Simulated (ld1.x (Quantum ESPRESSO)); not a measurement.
**A PAW potential for Ho, from input to tests**

Task: generate the file, and judge it by its errors in other configurations, its logarithmic derivatives, its ghosts and its cutoff.

Method: ld1.x (Quantum ESPRESSO) 7.5, PBEsol, scalar-relativistic.

## 1. The design

Typed settings, in words:

* element: holmium (Ho, Z = 67)
* type: PAW
* frozen core: [Kr]
* valence charge: 31
* reference configuration: 4d10 4f11 5s2 5p6 5d0 6s2 6p0
* partial waves: 5s (bound): rcut 1.65, rcutus 1.95 bohr; 6s (bound): rcut 1.65, rcutus 1.95 bohr; 5p (bound): rcut 2.00, rcutus 2.60 bohr; 6p (bound, empty): rcut 2.00, rcutus 2.60 bohr; 4d (bound): rcut 1.05, rcutus 1.20 bohr; 5d (bound, empty): rcut 1.05, rcutus 1.20 bohr; 4f (bound): rcut 0.55, rcutus 0.70 bohr; 4f channel at 5 Ry: rcut 0.55, rcutus 0.70 bohr
* local potential: all-electron potential smoothed inside 1.55 bohr (lloc = -2)
* core correction: a·sin(br)/r model core inside 0.60 bohr
* augmentation charge: BESSEL, radius 0.55 bohr

The outer shells as boxes (Hund's rule for the drawing; the calculation is spin-unpolarised):

```
[Kr] core
4d [↑↓][↑↓][↑↓][↑↓][↑↓]
4f [↑↓][↑↓][↑↓][↑↓][↑ ][↑ ][↑ ]
5s [↑↓]
5p [↑↓][↑↓][↑↓]
5d [  ][  ][  ][  ][  ]
6s [↑↓]
6p [  ][  ][  ]
```

## 2. Generating the potential

Contents of Ho.in:

```
 &input
   title='Ho', zed=67., rel=1, dft='PBESOL', iswitch=3,
   config='[Xe] 4f11 5d0 6s2 6p0',
   nld=4, rlderiv=2.85, eminld=-14.0, emaxld=5.0, deld=0.04
 /
 &inputp
   pseudotype=3, lpaw=.true., tm=.true., lloc=-2, rcloc=1.55,
   nlcc=.true., rcore=0.60,
   which_augfun='BESSEL', rmatch_augfun=0.55,
   file_pseudopw='Ho.UPF', file_wfcaegen='ae.wfc', file_wfcncgen='nc.wfc', file_beta='beta', file_chi='chi', file_wfcusgen='us.wfc'
 /
8
5S  1  0   2.00   0.00  1.65  1.95  0.0
6S  2  0   2.00   0.00  1.65  1.95  0.0
5P  2  1   6.00   0.00  2.00  2.60  0.0
6P  3  1   0.00   0.00  2.00  2.60  0.0
4D  3  2  10.00   0.00  1.05  1.20  0.0
5D  4  2   0.00   0.00  1.05  1.20  0.0
4F  4  3  11.00   0.00  0.55  0.70  0.0
4F  4  3   0.00   5.00  0.55  0.70  0.0
 &test
   configts(1)='4d10 4f11 5s2 5p6 5d0 6s2 6p0'
 /
```

Run with:

```bash
$ ld1.x < Ho.in > Ho.out
```

Output in Ho.out (without the banner and most projector matrices):

```text
     Program LD1 v.7.5
     --------------------------- All-electron run ----------------------------

     Ho
     scalar relativistic calculation

     atomic number is 67.00
     dft =PBESOL   lsd =0 sic =0 latt =0  beta=0.20 tr2=1.0E-14
     Exchange-correlation= PBESOL
                           (   1   4  10   8   0   0   0)
     mesh =1265 r(mesh) =  99.01857 a.u. xmin = -7.00 dx = 0.01250
     1 Ry =  13.60569312 eV, c = 137.03599908

     n l     nl                  e(Ry)          e(Ha)          e(eV)
     1 0     1S 1( 2.00)     -4077.6071     -2038.8036    -55478.6712
     2 0     2S 1( 2.00)      -682.0641      -341.0320     -9279.9548
     2 1     2P 1( 6.00)      -604.2869      -302.1434     -8221.7421
     3 0     3S 1( 2.00)      -152.3181       -76.1590     -2072.3932
     3 1     3P 1( 6.00)      -128.5556       -64.2778     -1749.0882
     4 0     4S 1( 2.00)       -30.0656       -15.0328      -409.0635
     4 1     4P 1( 6.00)       -22.2458       -11.1229      -302.6697
     3 2     3D 1(10.00)       -98.4044       -49.2022     -1338.8605
     5 0     5S 1( 2.00)        -3.7056        -1.8528       -50.4178
     5 1     5P 1( 6.00)        -1.9033        -0.9517       -25.8962
     4 2     4D 1(10.00)       -11.6885        -5.8443      -159.0303
     4 3     4F 1(11.00)        -0.2342        -0.1171        -3.1868
     5 2     5D 1( 0.00)        -0.0778        -0.0389        -1.0587
     6 0     6S 1( 2.00)        -0.2797        -0.1399        -3.8059
     6 1     6P 1( 0.00)        -0.0828        -0.0414        -1.1269

     final scf error:  9.6E-15 reached in  30 iterations

     Etot =  -25224.498643 Ry,  -12612.249321 Ha, -343196.787715 eV

     Ekin =   27281.050654 Ry,   13640.525327 Ha,  371177.603276 eV
     Encl =  -61828.697018 Ry,  -30914.348509 Ha, -841222.277822 eV
     Eh   =    9855.420429 Ry,    4927.710215 Ha,  134089.825957 eV
     Exc  =    -532.272708 Ry,    -266.136354 Ha,   -7241.939126 eV

     normalization and overlap integrals

     s(1S/1S) =  1.000000  <r> =   0.0207  <r2> =    0.0006  r(max) =   0.0132
     s(2S/2S) =  1.000000  <r> =   0.0881  <r2> =    0.0092  r(max) =   0.0749
     s(2P/2P) =  1.000000  <r> =   0.0781  <r2> =    0.0074  r(max) =   0.0605
     s(3S/3S) =  1.000000  <r> =   0.2299  <r2> =    0.0604  r(max) =   0.2113
     s(3P/3P) =  1.000000  <r> =   0.2289  <r2> =    0.0607  r(max) =   0.2086
     s(4S/4S) =  1.000000  <r> =   0.5189  <r2> =    0.3040  r(max) =   0.4821
     s(4P/4P) =  1.000000  <r> =   0.5503  <r2> =    0.3446  r(max) =   0.5068
     s(3D/3D) =  1.000000  <r> =   0.2079  <r2> =    0.0507  r(max) =   0.1687
     s(5S/5S) =  1.000000  <r> =   1.2765  <r2> =    1.8369  r(max) =   1.1278
     s(5P/5P) =  1.000000  <r> =   1.5214  <r2> =    2.6431  r(max) =   1.2941
     s(4D/4D) =  1.000000  <r> =   0.5966  <r2> =    0.4134  r(max) =   0.5261
     s(4F/4F) =  1.000001  <r> =   0.8560  <r2> =    1.0308  r(max) =   0.5261
     s(5D/5D) =  1.000000  <r> =   3.5465  <r2> =   16.4025  r(max) =   2.1071
     s(6S/6S) =  1.000000  <r> =   4.0473  <r2> =   18.6789  r(max) =   3.4308
     s(6P/6P) =  1.000000  <r> =   5.8534  <r2> =   39.7455  r(max) =   4.7484

     ------------------------ End of All-electron run ------------------------

     --------------------- Generating PAW atomic setup --------------------

      Generating local potential from pseudized AE potential:
      Matching radius rcloc =   1.5500
      Enforcing V''(0)=0 (lloc=-2)

      Local pseudo, rcloc= 1.561 Estimated cut-off energy=    13.06 Ry

      Computing core charge for nlcc:

       r > 0.60 : true rho core
       r < 0.60 : rho core = a sin(br)/r    a=  45.73  b=   4.15

      Integrated core pseudo-charge :   9.71
      Wfc-us  5S rcutus= 1.955  Estimated cut-off energy=    14.21 Ry
      Wfc-us  6S rcutus= 1.955  Estimated cut-off energy=    28.20 Ry
      Wfc-us  5P rcutus= 2.574  Estimated cut-off energy=    12.99 Ry
      Wfc-us  6P rcutus= 2.574  Estimated cut-off energy=    24.24 Ry
      Wfc-us  4D rcutus= 1.186  Estimated cut-off energy=    89.17 Ry
      Wfc-us  5D rcutus= 1.186  Estimated cut-off energy=    72.89 Ry
      Wfc-us  4F rcutus= 0.701  Estimated cut-off energy=   314.35 Ry
      Wfc-us  4F rcutus= 0.701  Estimated cut-off energy=   337.61 Ry

     Required augmentation: BESSEL   radius:    0.550000
     Suggested rho cutoff for augmentation: 505.33 Ry

     Estimated PAW energy =-1454.436405 Ryd

     The PAW screened D coefficients
     5.69445     2.14371     0.00000     0.00000     0.00000     0.00000
     0.00000     0.00000
     2.14371     0.73395     0.00000     0.00000     0.00000     0.00000
     0.00000     0.00000
     0.00000     0.00000    -0.20498     0.60727     0.00000     0.00000
     0.00000     0.00000
     0.00000     0.00000     0.60727     0.26408     0.00000     0.00000
     0.00000     0.00000
     0.00000     0.00000     0.00000     0.00000   -14.86014    -0.41971
     0.00000     0.00000
     0.00000     0.00000     0.00000     0.00000    -0.41971     0.03684
     0.00000     0.00000
     0.00000     0.00000     0.00000     0.00000     0.00000     0.00000
   -20.90822   -13.43119
     0.00000     0.00000     0.00000     0.00000     0.00000     0.00000
   -13.43119    -9.48325

     The PAW descreened D coefficients (US)
   -19.27613    -8.03416     0.00000     0.00000     0.00000     0.00000
     0.00000     0.00000
    -8.03416    -3.29261     0.00000     0.00000     0.00000     0.00000
     0.00000     0.00000
     0.00000     0.00000    14.41808    -6.82568     0.00000     0.00000
     0.00000     0.00000
     0.00000     0.00000    -6.82568    -6.22749     0.00000     0.00000
     0.00000     0.00000
     0.00000     0.00000     0.00000     0.00000     8.44424     3.00303
     0.00000     0.00000
     0.00000     0.00000     0.00000     0.00000     3.00303     0.32032
     0.00000     0.00000
     0.00000     0.00000     0.00000     0.00000     0.00000     0.00000
   -15.55206    -9.35134
     0.00000     0.00000     0.00000     0.00000     0.00000     0.00000
    -9.35134    -6.04445

     ------------------- End of pseudopotential generation -------------------

     [... the all-electron block is printed once more ...]


     Computing logarithmic derivative in   2.86216
     Computing logarithmic derivative in   2.86216
     Computing the partial wave expansion
     R is outside the sphere for l=    0 j= 0.00
     R is outside the sphere for l=    0 j= 0.00
     R is outside the sphere for l=    1 j= 0.00
     R is outside the sphere for l=    1 j= 0.00
     R is outside the sphere for l=    2 j= 0.00
     R is outside the sphere for l=    2 j= 0.00
     R is outside the sphere for l=    3 j= 0.00
     R is outside the sphere for l=    3 j= 0.00

     ---------------------- Testing the pseudopotential ----------------------

     Ho
     scalar relativistic calculation

     atomic number is 67.00   valence charge is 31.00
     dft = SLA  PW   PSX  PSC   lsd =0 sic =0 latt =0  beta=0.20 tr2=1.0E-14
     mesh =1265 r(mesh) =  99.01857 xmin = -7.00 dx = 0.01250

     n l     nl             e AE (Ry)        e PS (Ry)    De AE-PS (Ry)
     3 2     4D   1(10.00)      -11.68851      -11.68888        0.00037
     4 3     4F   1(11.00)       -0.23422       -0.23448        0.00026
     1 0     5S   1( 2.00)       -3.70564       -3.70573        0.00009
     2 1     5P   1( 6.00)       -1.90334       -1.90353        0.00019
     4 2     5D   1( 0.00)       -0.07781       -0.07788        0.00007
     2 0     6S   1( 2.00)       -0.27972       -0.27976        0.00004
     3 1     6P   1( 0.00)       -0.08283       -0.08285        0.00003

     eps = 7.4E-15  iter = 22

     Etot =  -25224.498643 Ry,  -12612.249321 Ha, -343196.787715 eV
     Etotps = -1454.436404 Ry,    -727.218202 Ha,  -19788.615378 eV

     Ekin =    1428.397135 Ry,     714.198568 Ha,   19434.333081 eV
     Encl =   -3246.309361 Ry,   -1623.154680 Ha,  -44168.288944 eV
     Ehrt =     895.748010 Ry,     447.874005 Ha,   12187.272546 eV
     Ecxc =    -532.272189 Ry,    -266.136094 Ha,   -7241.932061 eV
     (Ecc =     -27.240131 Ry,     -13.620065 Ha,    -370.620857 eV)

     ---------------------- End of pseudopotential test ----------------------
```

Run time: 2.3 s. Hardware: 1 thread of Neoverse-V1, shared host. This counts the later configuration tests of the new file too.

All-electron and pseudo partial waves u(r) = r·R(r), from the program's wave files:

| r (bohr) | 4f AE | 4f PS | 5d AE | 5d PS |
| --- | --- | --- | --- | --- |
| 0.130 | 0.1842 | 0.0241 | 0.1313 | -0.0001 |
| 0.260 | 0.6821 | 0.2713 | -0.0296 | -0.0004 |
| 0.390 | 1.0107 | 0.7615 | -0.1853 | 0.0024 |
| 0.520 | 1.1006 | 1.0715 | -0.1856 | 0.0151 |
| 0.650 | 1.0532 | 1.0543 | -0.0916 | 0.0459 |
| 0.780 | 0.9518 | 0.9518 | 0.0318 | 0.0994 |
| 0.910 | 0.8381 | 0.8381 | 0.1512 | 0.1731 |
| 1.040 | 0.7299 | 0.7299 | 0.2535 | 0.2566 |
| 1.170 | 0.6330 | 0.6330 | 0.3359 | 0.3359 |
| 1.300 | 0.5487 | 0.5487 | 0.3992 | 0.3992 |
| 1.430 | 0.4761 | 0.4761 | 0.4462 | 0.4462 |
| 1.560 | 0.4142 | 0.4142 | 0.4798 | 0.4798 |
| 1.690 | 0.3613 | 0.3613 | 0.5026 | 0.5026 |
| 1.820 | 0.3162 | 0.3162 | 0.5169 | 0.5169 |
| 1.950 | 0.2776 | 0.2776 | 0.5247 | 0.5247 |
| 2.080 | 0.2445 | 0.2445 | 0.5275 | 0.5275 |
| 2.210 | 0.2161 | 0.2161 | 0.5265 | 0.5265 |
| 2.340 | 0.1917 | 0.1917 | 0.5228 | 0.5228 |
| 2.470 | 0.1705 | 0.1705 | 0.5171 | 0.5171 |
| 2.600 | 0.1522 | 0.1522 | 0.5100 | 0.5100 |
| 2.730 | 0.1364 | 0.1364 | 0.5019 | 0.5019 |
| 2.860 | 0.1225 | 0.1225 | 0.4932 | 0.4932 |
| 2.990 | 0.1104 | 0.1104 | 0.4841 | 0.4841 |
| 3.120 | 0.0998 | 0.0998 | 0.4746 | 0.4746 |
| 3.250 | 0.0905 | 0.0905 | 0.4649 | 0.4649 |
| 3.380 | 0.0822 | 0.0822 | 0.4550 | 0.4550 |

## 3. Configuration tests

Contents of Ho.test.in:

```
 &input
   title='Ho', zed=67., rel=1, dft='PBESOL', iswitch=2,
   config='[Xe] 4f11 5d0 6s2 6p0'
 /
 &test
   file_pseudo='Ho.UPF', nconf=8,
   configts(1)='4d10 4f11 5s2 5p6 5d0 6s2 6p0',
   configts(2)='4d10 4f11 5s2 5p6 5d0 6s1 6p0',
   configts(3)='4d10 4f11 5s2 5p6 5d0 6s0 6p0',
   configts(4)='4d10 4f10 5s2 5p6 5d0 6s0 6p0',
   configts(5)='4d10 4f11 5s2 5p6 5d0 6s1 6p1',
   configts(6)='4d10 4f11 5s2 5p6 5d0 6s0 6p2',
   configts(7)='4d10 4f11 5s2 5p6 5d0.5 6s1.5 6p0',
   configts(8)='4d10 4f10 5s2 5p6 5d1 6s2 6p0'
 /
```

Run with:

```bash
$ ld1.x < Ho.test.in > Ho.test.out
```

Ho.test.out, the pseudopotential blocks, each with the warnings that came before it:

```text
     ---------------------- Testing the pseudopotential ----------------------

     Ho
     scalar relativistic calculation

     atomic number is 67.00   valence charge is 31.00
     dft =SLA  PW   PSX  PSC   lsd =0 sic =0 latt =0  beta=0.20 tr2=1.0E-14
     mesh =1265 r(mesh) =  99.01857 xmin = -7.00 dx = 0.01250

     n l     nl             e AE (Ry)        e PS (Ry)    De AE-PS (Ry)
     3 2     4D   1(10.00)      -11.68851      -11.68888        0.00037
     4 3     4F   1(11.00)       -0.23422       -0.23448        0.00026
     1 0     5S   1( 2.00)       -3.70564       -3.70573        0.00009
     2 1     5P   1( 6.00)       -1.90334       -1.90353        0.00019
     4 2     5D   1( 0.00)       -0.07781       -0.07788        0.00007
     2 0     6S   1( 2.00)       -0.27972       -0.27976        0.00004
     3 1     6P   1( 0.00)       -0.08283       -0.08285        0.00003

     eps = 6.7E-15  iter = 22

     Etot =  -25224.498643 Ry,  -12612.249321 Ha, -343196.787714 eV
     Etotps = -1454.436404 Ry,    -727.218202 Ha,  -19788.615377 eV

     Ekin =    1428.397135 Ry,     714.198568 Ha,   19434.333082 eV
     Encl =   -3246.309361 Ry,   -1623.154680 Ha,  -44168.288944 eV
     Ehrt =     895.748010 Ry,     447.874005 Ha,   12187.272545 eV
     Ecxc =    -532.272189 Ry,    -266.136094 Ha,   -7241.932061 eV
     (Ecc =     -27.240131 Ry,     -13.620065 Ha,    -370.620857 eV)

     ---------------------- End of pseudopotential test ----------------------

     ---------------------- Testing the pseudopotential ----------------------

     Ho
     [...]
     n l     nl             e AE (Ry)        e PS (Ry)    De AE-PS (Ry)
     3 2     4D   1(10.00)      -12.16659      -12.15378       -0.01282  !
     4 3     4F   1(11.00)       -0.71335       -0.70557       -0.00778  !
     1 0     5S   1( 2.00)       -4.19017       -4.19094        0.00077
     2 1     5P   1( 6.00)       -2.38671       -2.38105       -0.00566  !
     4 2     5D   1( 0.00)       -0.49837       -0.49709       -0.00128
     2 0     6S   1( 1.00)       -0.65706       -0.65786        0.00080
     3 1     6P   1( 0.00)       -0.39781       -0.39988        0.00206

     eps = 6.6E-15  iter = 25

     Etot =  -25224.033918 Ry,  -12612.016959 Ha, -343190.464806 eV
     Etotps = -1453.971154 Ry,    -726.985577 Ha,  -19782.285329 eV
     dEtot_ae =       0.464725 Ry
     dEtot_ps =       0.465250 Ry,   Delta E=      -0.000525 Ry

     [...]
     ---------------------- End of pseudopotential test ----------------------

     Warning: n=3, l=2 expected 0 nodes, found 1
     ---------------------- Testing the pseudopotential ----------------------

     Ho
     [...]
     n l     nl             e AE (Ry)        e PS (Ry)    De AE-PS (Ry)
     3 2     4D   1(10.00)      -12.72443      -12.69164       -0.03279  !
     4 3     4F   1(11.00)       -1.27202       -1.25122       -0.02080  !
     1 0     5S   1( 2.00)       -4.75600       -4.75649        0.00048
     2 1     5P   1( 6.00)       -2.94826       -2.93422       -0.01404  !
     4 2     5D   1( 0.00)       -0.98869       -0.98472       -0.00397
     2 0     6S   1( 0.00)       -1.06666       -1.06901        0.00235
     3 1     6P   1( 0.00)       -0.73905       -0.74806        0.00900  !

     eps = 4.3E-16  iter = 23

     Etot =  -25223.174249 Ry,  -12611.587125 Ha, -343178.768425 eV
     Etotps = -1453.109636 Ry,    -726.554818 Ha,  -19770.563778 eV
     dEtot_ae =       1.324393 Ry
     dEtot_ps =       1.326768 Ry,   Delta E=      -0.002375 Ry

     [...]
     ---------------------- End of pseudopotential test ----------------------
```

5 tests gave no usable energy difference (4d10 4f10 5s2 5p6 5d0 6s0 6p0; 4d10 4f11 5s2 5p6 5d0 6s1 6p1; 4d10 4f11 5s2 5p6 5d0 6s0 6p2; 4d10 4f11 5s2 5p6 5d0.5 6s1.5 6p0; others); the test run stopped with "negative rho".

Excitation and ionisation energies from 4d10 4f11 5s2 5p6 5d0 6s2 6p0, with the error of the potential. A star marks tests that logged a warning.

| valence configuration | charge | ΔE all-electron (eV) | error AE − PS (meV) |
| --- | --- | --- | --- |
| 4d10 4f11 5s2 5p6 5d0 6s1 6p0 | +1 | 6.323 | -7.1 |
| 4d10 4f11 5s2 5p6 5d0 6s0 6p0 * | +2 | 18.019 | -32 |

## 4. Does it scatter like the atom?

Taken from the files of the generation run. The phase is arctan(r·u′/u) with u = r·R, unwrapped, with energies in Ry. A pole is an energy at which the radial function vanishes at the test radius. The pseudo phase is shifted by a multiple of π to meet the all-electron one at the reference energy. Levels narrower than the energy grid can be missing from the poles. Left out: s, p, where the overlap operator is not positive , so their phases aren't trusted. The last column is the largest difference on the grid between −1 and +1 Ry.

| channel | radius (bohr) | reference (Ry) | poles AE | poles PS | window around the reference with phases within 0.05 rad (Ry) | largest difference near zero (rad) |
| --- | --- | --- | --- | --- | --- | --- |
| d | 2.86 | -0.08 | 0.80 | 0.81 | below 2.6 | 0.002 |
| f | 2.86 | -0.23 | -0.20, 3.75 | -0.20, 3.75 | the whole range | 0.000 |

Phases (rad) along the scan:

| E (Ry) | d AE | d PS | f AE | f PS |
| --- | --- | --- | --- | --- |
| -14.00 | 1.477 | 1.477 | 1.480 | 1.480 |
| -13.04 | 1.474 | 1.474 | 1.477 | 1.477 |
| -12.08 | 1.470 | 1.470 | 1.473 | 1.473 |
| -11.12 | 1.466 | 1.466 | 1.469 | 1.469 |
| -10.16 | 1.461 | 1.461 | 1.465 | 1.465 |
| -9.20 | 1.455 | 1.455 | 1.460 | 1.460 |
| -8.24 | 1.448 | 1.448 | 1.454 | 1.454 |
| -7.28 | 1.440 | 1.440 | 1.448 | 1.448 |
| -6.32 | 1.431 | 1.431 | 1.440 | 1.440 |
| -5.36 | 1.418 | 1.418 | 1.430 | 1.430 |
| -4.40 | 1.402 | 1.402 | 1.417 | 1.417 |
| -3.44 | 1.378 | 1.378 | 1.401 | 1.401 |
| -2.48 | 1.340 | 1.340 | 1.377 | 1.377 |
| -1.52 | 1.262 | 1.262 | 1.341 | 1.341 |
| -0.56 | 0.934 | 0.935 | 1.250 | 1.250 |
| 0.40 | -1.383 | -1.382 | -1.944 | -1.944 |
| 1.36 | -1.702 | -1.699 | -2.503 | -2.503 |
| 2.32 | -1.952 | -1.931 | -4.297 | -4.297 |
| 3.28 | -3.369 | -3.091 | -4.642 | -4.642 |
| 4.24 | -4.442 | -4.385 | -4.773 | -4.773 |

## 5. Plane-wave convergence, by spherical Bessel functions

This step uses the generator's waves and projectors in a separate script. Basis: spherical Bessel functions vanishing at 20 bohr, q² up to the cutoff; potential fixed at the reference.

No cutoffs are read. The overlap operator is not positive in s, p (lowest eigenvalue -1.348), so the test is not defined there. The ghost test is not conclusive.

## 6. What came out

| quantity | value |
| --- | --- |
| cutoffs | not determined |
| bound ghosts | not determined |
| largest test error (AE − PS) | -32 meV, for 4d10 4f11 5s2 5p6 5d0 6s0 6p0 (this test logged a warning) (5 tests unsolved) |
| largest phase difference near zero energy, channels read | 0.002 rad |
| lowest eigenvalue of the overlap (Bessel basis) | -1.348 (s) |

What this shows: The overlap operator is not positive definite in s, p, so a plane-wave run would break down once the basis is large enough. By total energies transferability is fair where solved: the largest error is 32 meV on 18.0 eV, for 4d10 4f11 5s2 5p6 5d0 6s0 6p0. The test run broke off, so later configurations gave nothing; the verdict rests on few tests. No cutoffs are read. Ghosts could not be judged. Near zero energy the phases of the channels with partial waves that could be evaluated agree within 0.002 rad.
